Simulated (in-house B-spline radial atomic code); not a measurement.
# Ds⁷⁸⁺: excited configurations

Aim: the energies of several excited configurations of Ds⁷⁸⁺ above a reference configuration, each from its own self-consistent run.

Program: in-house B-spline radial atomic code version 1. Level of theory: Dirac-Hartree-Fock, average of configuration, Fermi nucleus, basis-set limit. These are calculated values, not measurements, unless marked.

## (1) What is computed

- element: darmstadtium (Z = 110)
- charge: +78
- electrons: 32
- configuration: [Ar] 3d10 4s2 4p2
- Hamiltonian: Dirac-Coulomb
- nucleus: Fermi, rms radius 6.052 fm

The outer shells:

[Ar] 3d10 4s2 4p2
```
[Ar] core
3d [↑↓][↑↓][↑↓][↑↓][↑↓]
4s [↑↓]
4p [↑ ][↑ ][  ]
```

The boxes draw the filling by Hund's rule, which heavy ions in jj coupling don't follow; these runs average over all states of the configuration.

Settings, as recorded:

```ini
Z = 110
electrons = 32.0
configuration = [Ar] 3d10 4s2 4p2
hamiltonian = dirac
method = hf
spin_polarised = False
nucleus = fermi
rms_radius = 6.0522139476378785
mass_number = 282
atomic_mass = 282.166174
speed_of_light = 137.035999084
```

The reference is known from an earlier run: -38951.879194 hartree in all. Up to eight levels, counted from the top:

| orbital | occupation | energy (eV) | <r> (bohr) |
| --- | --- | --- | --- |
| 3s1/2 | 2 | -15296.1 | 0.1084 |
| 3p1/2 | 2 | -14823.5 | 0.1005 |
| 3p3/2 | 4 | -12343.2 | 0.1218 |
| 3d3/2 | 4 | -11654.6 | 0.1039 |
| 3d5/2 | 6 | -11215.2 | 0.1098 |
| 4s1/2 | 2 | -7467.26 | 0.2168 |
| 4p1/2 | 0.666667 | -7263.88 | 0.2109 |
| 4p3/2 | 1.33333 | -6392.64 | 0.2410 |

## (2) [Ne] 3s2 3p5 3d10 4s2 4p2 6g1

Changes to the settings of step 1:

```diff
@@ -2,3 +2,3 @@
 electrons = 32.0
-configuration = [Ar] 3d10 4s2 4p2
+configuration = [Ne] 3s2 3p5 3d10 4s2 4p2 6g1
 hamiltonian = dirac
```

From the run's result record (rounded, not every field):

```text
status: converged
scf [iteration, energy, orbital gradient]:
  - [1, -38404.7464452, 16.1]
  - [2, -38554.6448788, 1.6]
  - [3, -38555.7601264, 0.723]
  - [4, -38555.9880206, 0.326]
  - [5, -38556.045738, 0.0318]
  - [6, -38556.0463061, 0.000155]
  - [7, -38556.0463062, 3.08e-06]
  - [8, -38556.0463062, 2.38e-08]
energy [hartree]: {"total": -38556.0463062, "kinetic": 55968.7877633, "nuclear": -99280.2102592, "coulomb": 5164.11002353, "exact_exchange": -408.733833739}
breit [hartree]: {"gaunt": 74.70322, "retardation": -7.176411, "frequency_dependence": -2.214656}
qed [hartree]: {"self_energy": 78.09039, "uehling": -26.99428, "wichmann_kroll": 1.686478}
recoil [hartree]: 0.04130125
total_with_corrections [hartree]: -38437.9102614
orbitals [hartree, bohr; first row names the columns]:
  - ["name", "occ", "eps", "<r>"]
  - ["1s1/2", 2.0, -6952.21, 0.010165]
  - ["2s1/2", 2.0, -1577.013, 0.041597]
  - ["2p1/2", 2.0, -1539.3413, 0.032517]
  - ["2p3/2", 4.0, -1177.4169, 0.045427]
  - ["3s1/2", 2.0, -566.78011, 0.10818]
  - ["3p1/2", 1.6667, -550.10229, 0.10014]
  - ["3p3/2", 3.3333, -458.44364, 0.12133]
  - ["3d3/2", 4.0, -433.43638, 0.10341]
  - ["3d5/2", 6.0, -417.16399, 0.10926]
  - ["4s1/2", 2.0, -277.16561, 0.21574]
  - ["4p1/2", 0.66667, -269.7772, 0.20975]
  - ["4p3/2", 1.3333, -237.33049, 0.23967]
  - ["6g7/2", 0.44444, -88.128877, 0.5432]
  - ["6g9/2", 0.55556, -87.857573, 0.54561]
sum_r [bohr^k]: {"-1": 903.2857, "1": 3.642584, "2": 0.8148954}
energy_minus_base [hartree]: 395.832888
energy_minus_base_with_corrections [hartree]: 394.530546
```

Run time: 0.6 s. Hardware: 1 thread, shared host.

energy_minus_base is the energy less that of the reference run.

## (3) [Ne] 3s2 3p5 3d10 4s2 4p2 4d1

Changes to the settings of step 2:

```diff
@@ -2,3 +2,3 @@
 electrons = 32.0
-configuration = [Ne] 3s2 3p5 3d10 4s2 4p2 6g1
+configuration = [Ne] 3s2 3p5 3d10 4s2 4p2 4d1
 hamiltonian = dirac
```

Results of the run:

```text
status: converged
scf [iteration, energy, orbital gradient]:
  - [1, -38539.5619521, 16.5]
  - [2, -38687.8008085, 1.62]
  - [3, -38689.1795961, 0.719]
  - [4, -38689.4562664, 0.321]
  - [5, -38689.5245149, 0.0353]
  - [6, -38689.5253163, 0.000221]
  - [7, -38689.5253163, 1.44e-06]
  - [8, -38689.5253163, 3.95e-08]
energy [hartree]: {"total": -38689.5253163, "kinetic": 56108.1215524, "nuclear": -99633.0168232, "coulomb": 5246.24329883, "exact_exchange": -410.873344288}
breit [hartree]: {"gaunt": 74.93801, "retardation": -7.220274, "frequency_dependence": -2.215632}
qed [hartree]: {"self_energy": 78.0852, "uehling": -26.98935, "wichmann_kroll": 1.686183}
recoil [hartree]: 0.04126267
total_with_corrections [hartree]: -38571.1999213
orbitals [hartree, bohr; first row names the columns]:
  - ["name", "occ", "eps", "<r>"]
  - ["1s1/2", 2.0, -6948.9582, 0.010165]
  - ["2s1/2", 2.0, -1573.8987, 0.041603]
  - ["2p1/2", 2.0, -1536.1769, 0.032522]
  - ["2p3/2", 4.0, -1174.3465, 0.045438]
  - ["3s1/2", 2.0, -564.27207, 0.10826]
  - ["3p1/2", 1.6667, -547.53093, 0.10022]
  - ["3p3/2", 3.3333, -456.0447, 0.12146]
  - ["3d3/2", 4.0, -430.90644, 0.10353]
  - ["3d5/2", 6.0, -414.68269, 0.10939]
  - ["4s1/2", 2.0, -275.51414, 0.2162]
  - ["4p1/2", 0.66667, -268.12717, 0.21024]
  - ["4p3/2", 1.3333, -235.85763, 0.2403]
  - ["4d3/2", 0.4, -225.01563, 0.22638]
  - ["4d5/2", 0.6, -219.12017, 0.2338]
sum_r [bohr^k]: {"-1": 906.4929, "1": 3.33304, "2": 0.5430461}
energy_minus_base [hartree]: 262.353877
energy_minus_base_with_corrections [hartree]: 261.240887
```

It took 0.47 s on 1 thread, shared host.

## (4) [Ar] 3d9 4s2 4p2 6d1

Changes to the settings of step 3:

```diff
@@ -2,3 +2,3 @@
 electrons = 32.0
-configuration = [Ne] 3s2 3p5 3d10 4s2 4p2 4d1
+configuration = [Ar] 3d9 4s2 4p2 6d1
 hamiltonian = dirac
```

Results of the run:

```text
status: converged
scf [iteration, energy, orbital gradient]:
  - [1, -38481.9177601, 16.7]
  - [2, -38626.0358522, 1.43]
  - [3, -38627.1634039, 0.646]
  - [4, -38627.3930442, 0.291]
  - [5, -38627.4508699, 0.0282]
  - [6, -38627.4514637, 0.000114]
  - [7, -38627.4514638, 1.86e-06]
  - [8, -38627.4514638, 3.14e-08]
energy [hartree]: {"total": -38627.4514637, "kinetic": 56174.2244276, "nuclear": -99551.7384213, "coulomb": 5161.20493908, "exact_exchange": -411.142409155}
breit [hartree]: {"gaunt": 75.41654, "retardation": -7.270455, "frequency_dependence": -2.273226}
qed [hartree]: {"self_energy": 78.32498, "uehling": -27.0418, "wichmann_kroll": 1.690271}
recoil [hartree]: 0.0410792
total_with_corrections [hartree]: -38508.5640725
orbitals [hartree, bohr; first row names the columns]:
  - ["name", "occ", "eps", "<r>"]
  - ["1s1/2", 2.0, -6950.5371, 0.010166]
  - ["2s1/2", 2.0, -1577.0118, 0.041608]
  - ["2p1/2", 2.0, -1539.1383, 0.032507]
  - ["2p3/2", 4.0, -1177.5498, 0.045399]
  - ["3s1/2", 2.0, -567.51341, 0.10817]
  - ["3p1/2", 2.0, -550.30056, 0.10018]
  - ["3p3/2", 4.0, -458.54512, 0.12141]
  - ["3d3/2", 3.6, -434.05794, 0.10338]
  - ["3d5/2", 5.4, -417.75213, 0.10923]
  - ["4s1/2", 2.0, -277.39138, 0.21569]
  - ["4p1/2", 0.66667, -270.02916, 0.20963]
  - ["4p3/2", 1.3333, -237.56332, 0.23952]
  - ["6d3/2", 0.4, -94.946649, 0.58591]
  - ["6d5/2", 0.6, -93.341241, 0.59679]
sum_r [bohr^k]: {"-1": 905.755, "1": 3.697412, "2": 0.8786386}
energy_minus_base [hartree]: 324.42773
energy_minus_base_with_corrections [hartree]: 323.876735
```

Run time: 0.53 s. Hardware: 1 thread, shared host.

Radial density 4πr²n(r) and radial functions P(r) = rR(r):

| r (bohr) | 4πr²n | 3d5/2 | 4p3/2 | 6d5/2 |
| --- | --- | --- | --- | --- |
| 0.00109 | 71.45 | 0.0002 | 0.0170 | 0.0001 |
| 0.00162 | 103.3 | 0.0005 | 0.0341 | 0.0002 |
| 0.00241 | 140.6 | 0.0016 | 0.0675 | 0.0007 |
| 0.00359 | 175.6 | 0.0049 | 0.1309 | 0.0020 |
| 0.00535 | 194.6 | 0.0146 | 0.2453 | 0.0061 |
| 0.00796 | 187.0 | 0.0421 | 0.4351 | 0.0174 |
| 0.0119 | 164.8 | 0.1173 | 0.7148 | 0.0482 |
| 0.0176 | 169.6 | 0.2987 | 1.0146 | 0.1211 |
| 0.0263 | 208.2 | 0.7094 | 1.1337 | 0.2798 |
| 0.0391 | 201.0 | 1.4539 | 0.6802 | 0.5375 |
| 0.0582 | 158.3 | 2.4528 | -0.5183 | 0.7652 |
| 0.0866 | 184.6 | 3.1152 | -1.5434 | 0.5344 |
| 0.129 | 130.5 | 2.6258 | -0.5677 | -0.4377 |
| 0.192 | 47.70 | 1.2192 | 1.8764 | -0.8540 |
| 0.286 | 16.39 | 0.2341 | 2.1496 | 0.7443 |
| 0.425 | 0.9824 | 0.0124 | 0.6061 | 0.4525 |
| 0.633 | 2.818 | 0.0001 | 0.0330 | -1.6693 |
| 0.943 | 0.3021 | 0.0000 | 0.0002 | -0.5686 |
| 1.40 | 0.0002361 | 0.0000 | 0.0000 | -0.0164 |
| 2.09 | 8.189e-10 | 0.0000 | 0.0000 | 0.0000 |

Clear maxima of the radial density (full grid of the record): 0.0053, 0.032, 0.087, 0.63 bohr.

## (5) [Ar] 3d10 4s2 4p1 7p1

Changes to the settings of step 4:

```diff
@@ -2,3 +2,3 @@
 electrons = 32.0
-configuration = [Ar] 3d9 4s2 4p2 6d1
+configuration = [Ar] 3d10 4s2 4p1 7p1
 hamiltonian = dirac
```

Results of the run:

```text
status: converged
scf [iteration, energy, orbital gradient]:
  - [1, -38629.8767455, 16.3]
  - [2, -38777.0100687, 2.68]
  - [3, -38778.2058354, 1.09]
  - [4, -38778.4481447, 0.432]
  - [5, -38778.5087641, 0.125]
  - [6, -38778.5093843, 0.00673]
  - [7, -38778.5093872, 0.00571]
  - [8, -38778.5093872, 0.00158]
  - [9, -38778.5093872, 2.2e-05]
  - [10, -38778.5093872, 2.22e-05]
  - [11, -38778.5093872, 2.18e-05]
  - [12, -38778.5093872, 5.24e-07]
energy [hartree]: {"total": -38778.5093872, "kinetic": 56283.5017552, "nuclear": -99890.7714633, "coulomb": 5250.86307004, "exact_exchange": -422.102749157}
breit [hartree]: {"gaunt": 75.66507, "retardation": -7.29162, "frequency_dependence": -2.257579}
qed [hartree]: {"self_energy": 78.23489, "uehling": -27.01756, "wichmann_kroll": 1.688523}
recoil [hartree]: 0.04109861
total_with_corrections [hartree]: -38659.4465673
orbitals [hartree, bohr; first row names the columns]:
  - ["name", "occ", "eps", "<r>"]
  - ["1s1/2", 2.0, -6947.1206, 0.010166]
  - ["2s1/2", 2.0, -1573.2712, 0.041616]
  - ["2p1/2", 2.0, -1535.4001, 0.032513]
  - ["2p3/2", 4.0, -1173.862, 0.04542]
  - ["3s1/2", 2.0, -565.2143, 0.10838]
  - ["3p1/2", 2.0, -547.87803, 0.10041]
  - ["3p3/2", 4.0, -456.58249, 0.12172]
  - ["3d3/2", 4.0, -431.43657, 0.10374]
  - ["3d5/2", 6.0, -415.24967, 0.10963]
  - ["4s1/2", 2.0, -276.46298, 0.2163]
  - ["4p1/2", 0.33333, -268.27461, 0.21105]
  - ["4p3/2", 0.66667, -235.95676, 0.24148]
  - ["7p1/2", 0.33333, -76.546379, 0.77083]
  - ["7p3/2", 0.66667, -71.681112, 0.82594]
sum_r [bohr^k]: {"-1": 908.8366, "1": 3.799009, "2": 1.170622}
energy_minus_base [hartree]: 173.369806
energy_minus_base_with_corrections [hartree]: 172.994241
```

It took 0.65 s on 1 thread, shared host.

## (6) Configuration [Ar] 3d9 4s2 4p2 7g1

Changes to the settings of step 5:

```diff
@@ -2,3 +2,3 @@
 electrons = 32.0
-configuration = [Ar] 3d10 4s2 4p1 7p1
+configuration = [Ar] 3d9 4s2 4p2 7g1
 hamiltonian = dirac
```

Results of the run:

```text
status: converged
scf [iteration, energy, orbital gradient]:
  - [1, -38452.0166589, 16.7]
  - [2, -38596.7317334, 1.43]
  - [3, -38597.7901926, 0.647]
  - [4, -38598.0068874, 0.293]
  - [5, -38598.0619074, 0.0271]
  - [6, -38598.0624392, 0.000101]
  - [7, -38598.0624392, 2.52e-06]
  - [8, -38598.0624392, 2.81e-08]
energy [hartree]: {"total": -38598.0624392, "kinetic": 56142.4113734, "nuclear": -99473.14591, "coulomb": 5143.55822939, "exact_exchange": -410.886131919}
breit [hartree]: {"gaunt": 75.35573, "retardation": -7.25811, "frequency_dependence": -2.272926}
qed [hartree]: {"self_energy": 78.32476, "uehling": -27.04273, "wichmann_kroll": 1.690328}
recoil [hartree]: 0.04110119
total_with_corrections [hartree]: -38479.224296
orbitals [hartree, bohr; first row names the columns]:
  - ["name", "occ", "eps", "<r>"]
  - ["1s1/2", 2.0, -6951.2599, 0.010166]
  - ["2s1/2", 2.0, -1577.69, 0.041607]
  - ["2p1/2", 2.0, -1539.8324, 0.032506]
  - ["2p3/2", 4.0, -1178.2168, 0.045396]
  - ["3s1/2", 2.0, -568.03921, 0.10815]
  - ["3p1/2", 2.0, -550.84229, 0.10016]
  - ["3p3/2", 4.0, -459.04846, 0.12138]
  - ["3d3/2", 3.6, -434.59331, 0.10335]
  - ["3d5/2", 5.4, -418.27608, 0.10921]
  - ["4s1/2", 2.0, -277.80165, 0.21564]
  - ["4p1/2", 0.66667, -270.44369, 0.20959]
  - ["4p3/2", 1.3333, -237.96166, 0.23945]
  - ["7g7/2", 0.44444, -64.689517, 0.78694]
  - ["7g9/2", 0.55556, -64.516777, 0.78964]
sum_r [bohr^k]: {"-1": 905.0406, "1": 3.892797, "2": 1.186187}
energy_minus_base [hartree]: 353.816755
energy_minus_base_with_corrections [hartree]: 353.216512
```

It took 0.63 s on 1 thread, shared host.

## (7) All configurations in order

| net move | configuration | energy above the reference (eV) | with Breit, QED, recoil (eV) | largest <r> (bohr) |
| --- | --- | --- | --- | --- |
| 4p → 7p | [Ar] 3d10 4s2 4p1 7p1 | 4717.63 | 4707.41 | 0.826 |
| 3p → 4d | [Ne] 3s2 3p5 3d10 4s2 4p2 4d1 | 7139.01 | 7108.73 | 0.240 |
| 3d → 6d | [Ar] 3d9 4s2 4p2 6d1 | 8828.13 | 8813.13 | 0.597 |
| 3d → 7g | [Ar] 3d9 4s2 4p2 7g1 | 9627.84 | 9611.51 | 0.790 |
| 3p → 6g | [Ne] 3s2 3p5 3d10 4s2 4p2 6g1 | 10771.2 | 10735.7 | 0.546 |

Quantum defects of the promoted electron, δ = n − ζ/√(−2ε) with ζ = 79 and ε its orbital energy in hartree:

| promotion | δ |
| --- | --- |
| 4p → 7p | 0.475 |
| 3d → 6d | 0.238 |
| 3d → 7g | 0.049 |
| 3p → 6g | 0.044 |

At the bottom stands 4p → 7p (4717.63 eV), at the top 3p → 6g (10771.2 eV). Koopmans' estimate of the ionisation threshold is 6392.64 eV; 4 configurations exceed it by over 2 % and could autoionise. Of those tabulated, the defect is largest for 7p (0.48) and least for 6g (0.04); at this charge much of the defect is relativistic. Two partly filled shells share a symmetry and can mix in the average, which may lower the energy, for: 4p → 7p; 3p → 4d; 3d → 6d; 3p → 6g. These are averages over configurations, without correlation, not spectroscopic levels.
